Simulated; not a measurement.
# C2H7SSb: molecular dynamics, part 2 of 2

The plan is to follow the molecule's vibrations and see whether its bonds hold. The start is relaxed first. Runs: 150 steps of 0.5 fs at constant energy, with velocities drawn for 3000 K; 150 steps of 1 fs at constant energy, with velocities drawn for 700 K. SMILES of the start: [CH3][Sb]([CH3])[SH].

UKS PBE/def2-SVP. Earlier steps stand in the parts before.

## (8) The log goes on: dynamics from the start

The log, continued (excerpt; [...] marks lines left out):

```text
md step    75: t =    75.00 fs  T =   452.4 K  F+E_penalty+E_count = -19548.43397879 eV  E_kin = 0.526267 eV  conserved = -19547.90771228 eV  (32 SCF iters)
[...]
md step    94: t =    94.00 fs  T =   406.7 K  F+E_penalty+E_count = -19548.37874284 eV  E_kin = 0.473088 eV  conserved = -19547.90565470 eV  (32 SCF iters)
[...]
md step   113: t =   113.00 fs  T =   450.6 K  F+E_penalty+E_count = -19548.42995643 eV  E_kin = 0.524195 eV  conserved = -19547.90576142 eV  (32 SCF iters)
[...]
md step   132: t =   132.00 fs  T =   471.3 K  F+E_penalty+E_count = -19548.45402580 eV  E_kin = 0.548295 eV  conserved = -19547.90573105 eV  (31 SCF iters)
[...]
md step   149: t =   149.00 fs  T =   482.2 K  F+E_penalty+E_count = -19548.46787403 eV  E_kin = 0.560916 eV  conserved = -19547.90695783 eV  (29 SCF iters)
[...]
Atom 1 at     0.399637    -0.204860    -1.070282 Å, force     0.398571    -0.641316     0.412039 eV/Å
Atom 2 at     1.534972    -0.088366     0.877130 Å, force    -1.462353    -0.631468     0.617112 eV/Å
Atom 3 at    -0.949797    -2.216299    -0.366755 Å, force     0.283332    -0.130168    -0.861875 eV/Å
Atom 4 at    -0.958786     2.155527    -1.141828 Å, force    -0.433935    -0.387931    -0.175538 eV/Å
Atom 5 at    -0.691304     1.743166     0.519606 Å, force    -0.014704    -0.471408    -0.359132 eV/Å
Atom 6 at    -2.099225     0.971121    -0.229906 Å, force     0.666602    -0.027093    -0.648431 eV/Å
Atom 7 at     0.766961    -0.414548     1.652336 Å, force     0.406546     0.449779    -0.546897 eV/Å
Atom 8 at     2.309939    -0.871955     0.979370 Å, force     0.370338     0.345916    -0.340378 eV/Å
Atom 9 at     1.839304     0.952438     1.124272 Å, force     0.244689    -0.257325    -0.200406 eV/Å
Atom 10 at    -0.808050    -2.835487    -1.615673 Å, force    -0.081124     0.366681     0.778447 eV/Å
Dipole moment:     0.163839     0.298663    -0.122819 e Å
```

It took 14 min on 2 threads of Arm Neoverse N1, shared host; peak memory 0.18 GiB.

## (9) The trajectory

The trajectory, every 8 steps (energies from step 0):

| time (fs) | T (K) | potential energy change (meV/atom) | total energy change (meV/atom) |
| --- | --- | --- | --- |
| 0.0 | 700 | 0.0 | 0.00 |
| 8.0 | 406 | 31.8 | 0.72 |
| 16.0 | 428 | 29.2 | 0.39 |
| 24.0 | 514 | 20.2 | 0.51 |
| 32.0 | 401 | 32.1 | 0.41 |
| 40.0 | 408 | 31.5 | 0.64 |
| 48.0 | 508 | 20.5 | 0.17 |
| 56.0 | 367 | 35.9 | 0.69 |
| 64.0 | 404 | 31.6 | 0.32 |
| 72.0 | 467 | 25.0 | 0.44 |
| 80.0 | 299 | 42.9 | 0.44 |
| 88.0 | 358 | 36.6 | 0.45 |
| 96.0 | 501 | 21.4 | 0.31 |
| 104.0 | 380 | 34.5 | 0.64 |
| 112.0 | 483 | 23.2 | 0.25 |
| 120.0 | 502 | 21.4 | 0.46 |
| 128.0 | 431 | 28.9 | 0.40 |
| 136.0 | 452 | 26.8 | 0.59 |
| 144.0 | 519 | 19.3 | 0.19 |
| 150.0 | 449 | 27.0 | 0.44 |

time (fs), T (K) and a bar:
```
      0.0        700 ##############################
      7.0        421 #########
     13.0        510 ###############
     20.0        397 #######
     26.0        535 #################
     33.0        408 ########
     39.0        445 ##########
     46.0        451 ###########
     52.0        420 #########
     59.0        455 ###########
     65.0        388 ######
     72.0        467 ############
     78.0        309 
     85.0        374 #####
     91.0        321 #
     98.0        530 #################
    104.0        380 #####
    111.0        490 ##############
    117.0        428 #########
    124.0        500 ###############
    130.0        410 ########
    137.0        438 ##########
    143.0        472 ############
    150.0        449 ###########
```

## (10) Frames from the trajectory

Extended XYZ, with forces in eV/Å:

```xyz
11
time_fs=19.0 T=363 dE=0.3999
C    -1.123    1.178   -0.381   -0.397   -1.112   -0.225
Sb    0.437   -0.198   -1.042    0.415   -0.370    0.415
C     1.561   -0.114    0.947    1.270    0.514   -1.163
S    -1.081   -2.167   -0.521    0.681    0.205   -0.384
H    -0.622    1.839    0.340   -0.566    0.049    0.490
H    -1.955    0.455   -0.102    0.707    0.948    0.579
H    -1.525    1.729   -1.228    0.009    0.524   -0.540
H     0.766   -0.160    1.700    0.151   -0.015    0.501
H     2.295   -0.964    0.962   -0.720   -0.016    0.178
H     2.275    0.793    1.025   -1.299   -0.656   -0.084
H    -0.467   -2.843   -1.547   -0.251   -0.073    0.234
11
time_fs=38.0 T=488 dE=0.2496
C    -1.202    1.115   -0.348   -0.606    0.547    0.150
Sb    0.454   -0.205   -1.035   -0.654   -0.361    0.277
C     1.566   -0.077    0.857    1.171    0.443   -0.703
S    -1.107   -2.135   -0.539   -0.122    0.206    0.218
H    -1.174    1.347    0.762   -0.015   -0.482   -0.725
H    -2.221    0.711   -0.657    0.909    0.081    0.361
H    -1.111    2.107   -0.857    0.124   -0.245    0.004
H     0.969    0.028    1.762   -0.394   -0.042    0.366
H     2.326   -0.881    0.955   -0.341   -0.195    0.007
H     2.204    0.840    0.708   -0.408   -0.147    0.199
H    -0.580   -3.232   -1.151    0.337    0.195   -0.152
11
time_fs=56.0 T=367 dE=0.3946
C    -1.228    1.099   -0.352    0.986   -0.134    0.288
Sb    0.455   -0.218   -1.023   -0.986    0.513   -0.954
C     1.616   -0.016    0.752   -1.777   -1.046    1.557
S    -1.122   -2.094   -0.547    0.369    0.059    0.166
H    -1.653    0.598    0.529    0.348    0.283    0.749
H    -2.023    0.921   -1.056   -0.625    0.395   -1.194
H    -0.931    2.175   -0.222   -0.354   -0.624   -0.004
H     0.907    0.025    1.623    0.209    0.103   -0.330
H     2.168   -0.947    0.919    0.812    0.010   -0.098
H     2.142    0.917    0.732    1.085    0.804   -0.110
H    -0.150   -2.950   -0.945   -0.067   -0.365   -0.071
11
time_fs=75.0 T=452 dE=0.2909
C    -1.214    1.038   -0.378    0.288    0.332   -0.380
Sb    0.437   -0.222   -1.031    0.454   -0.074   -0.017
C     1.658    0.001    0.836   -0.318    0.278    0.520
S    -1.095   -2.063   -0.542    0.265   -0.944    0.118
H    -1.992    0.383    0.062    0.107    0.282    0.210
H    -1.618    1.588   -1.260    0.071    0.006    0.356
H    -0.689    1.706    0.339   -0.639    0.112    0.046
H     1.097    0.082    1.826    0.242   -0.033   -0.981
H     2.344   -0.880    0.918   -0.021    0.494   -0.139
H     2.211    0.975    0.644   -0.116   -0.803    0.256
H    -0.225   -3.117   -0.772   -0.334    0.351    0.010
11
time_fs=94.0 T=407 dE=0.3461
C    -1.188    1.096   -0.380   -0.833    0.830   -0.455
Sb    0.430   -0.223   -1.042    0.762    0.305    0.479
C     1.665    0.004    0.864    0.779    0.565   -1.075
S    -1.073   -2.092   -0.514   -0.599   -0.167    0.449
H    -2.165    0.539   -0.470    0.456    0.421   -0.579
H    -1.167    2.090   -0.961   -0.233   -1.242    0.395
H    -1.209    1.372    0.682    0.611    0.011    0.494
H     1.010    0.020    1.738   -0.168   -0.045    0.395
H     2.457   -0.769    0.924   -0.343   -0.376    0.077
H     2.290    0.950    0.787   -0.818   -0.345    0.010
H    -0.400   -3.223   -0.837    0.384    0.042   -0.189
11
time_fs=112.0 T=483 dE=0.2554
C    -1.193    1.193   -0.385    0.471   -0.871    0.101
Sb    0.439   -0.217   -1.044   -0.978    0.406   -0.252
C     1.595   -0.019    0.783    0.178   -0.392   -0.310
S    -1.081   -2.154   -0.458    1.226    0.018   -0.511
H    -2.079    0.991   -1.021    0.186    0.333   -0.104
H    -0.784    2.209   -0.429   -0.203    0.405   -0.183
H    -1.462    0.942    0.661    0.103    0.012    0.011
H     0.843   -0.108    1.561   -0.143   -0.149    0.803
H     2.381   -0.794    0.835   -0.163   -0.244    0.121
H     2.112    0.939    0.842    0.077    0.683   -0.060
H    -0.089   -2.813   -1.177   -0.752   -0.201    0.385
11
time_fs=131.0 T=430 dE=0.3210
C    -1.098    1.247   -0.419   -0.262   -1.167    0.212
Sb    0.426   -0.203   -1.051   -0.470   -0.585   -0.460
C     1.505   -0.066    0.793    0.216   -0.639    1.388
S    -1.022   -2.200   -0.416   -0.226    0.759    0.583
H    -1.560    1.668   -1.326   -0.545   -0.203    0.034
H    -0.656    2.071    0.134    0.426    0.396    0.480
H    -1.742    0.606    0.262    0.034    0.877   -0.713
H     0.979   -0.223    1.802    0.165    0.121   -1.222
H     2.321   -0.842    0.732   -0.186    0.736    0.115
H     1.871    0.980    0.766    0.449   -0.118    0.151
H    -0.646   -3.167   -1.263    0.398   -0.177   -0.568
11
time_fs=150.0 T=449 dE=0.2965
C    -1.035    1.279   -0.453   -0.378    1.384    1.325
Sb    0.400   -0.205   -1.070    0.399   -0.641    0.412
C     1.535   -0.088    0.877   -1.462   -0.631    0.617
S    -0.950   -2.216   -0.367    0.283   -0.130   -0.862
H    -0.959    2.155   -1.142   -0.434   -0.388   -0.175
H    -0.691    1.743    0.520   -0.015   -0.471   -0.359
H    -2.099    0.971   -0.230    0.667   -0.027   -0.648
H     0.767   -0.414    1.652    0.406    0.450   -0.547
H     2.310   -0.872    0.979    0.370    0.346   -0.340
H     1.839    0.952    1.124    0.245   -0.257   -0.200
H    -0.808   -2.836   -1.616   -0.081    0.367    0.778
```

Reading of run 2. The temperature starts at 700 K and averages 434 K in the second half, where it ranges from 291 to 552 K. About half is expected from a start at a minimum: kinetic energy passes into potential energy until both shares match. The total energy strays from its start by at most 0.74 meV/atom, 1.6 % of the mean kinetic energy, which is good for a step of 1 fs. The bonding pattern survives the run.

## (11) Results

What follows sums up all 2 parts.

```
                                 quantity                                     value
                  relaxation of the start                  12 moves, 0.319 eV lower
                            run 1: length                       150 steps of 0.5 fs
  run 1: temperature, first and last step                           3000 and 1346 K
          run 1: temperature, second half           mean 1143 K, from 874 to 1551 K
     run 1: potential energy, second half  +197 meV/atom from this run's first step
run 1: largest change of the total energy                             1.34 meV/atom
            run 1: bonds formed or broken                                         0
                            run 2: length                         150 steps of 1 fs
  run 2: temperature, first and last step                             700 and 449 K
          run 2: temperature, second half             mean 434 K, from 291 to 552 K
     run 2: potential energy, second half   +29 meV/atom from this run's first step
run 2: largest change of the total energy                             0.74 meV/atom
            run 2: bonds formed or broken                                         0
```

In words: Mean temperatures of the second halves: 1143 K, 434 K. No bond formed or broke in any run. A run of 150 fs with 11 atoms shows the motion but fixes no equilibrium value. The nuclei move classically, without zero-point motion, which matters most for hydrogen.
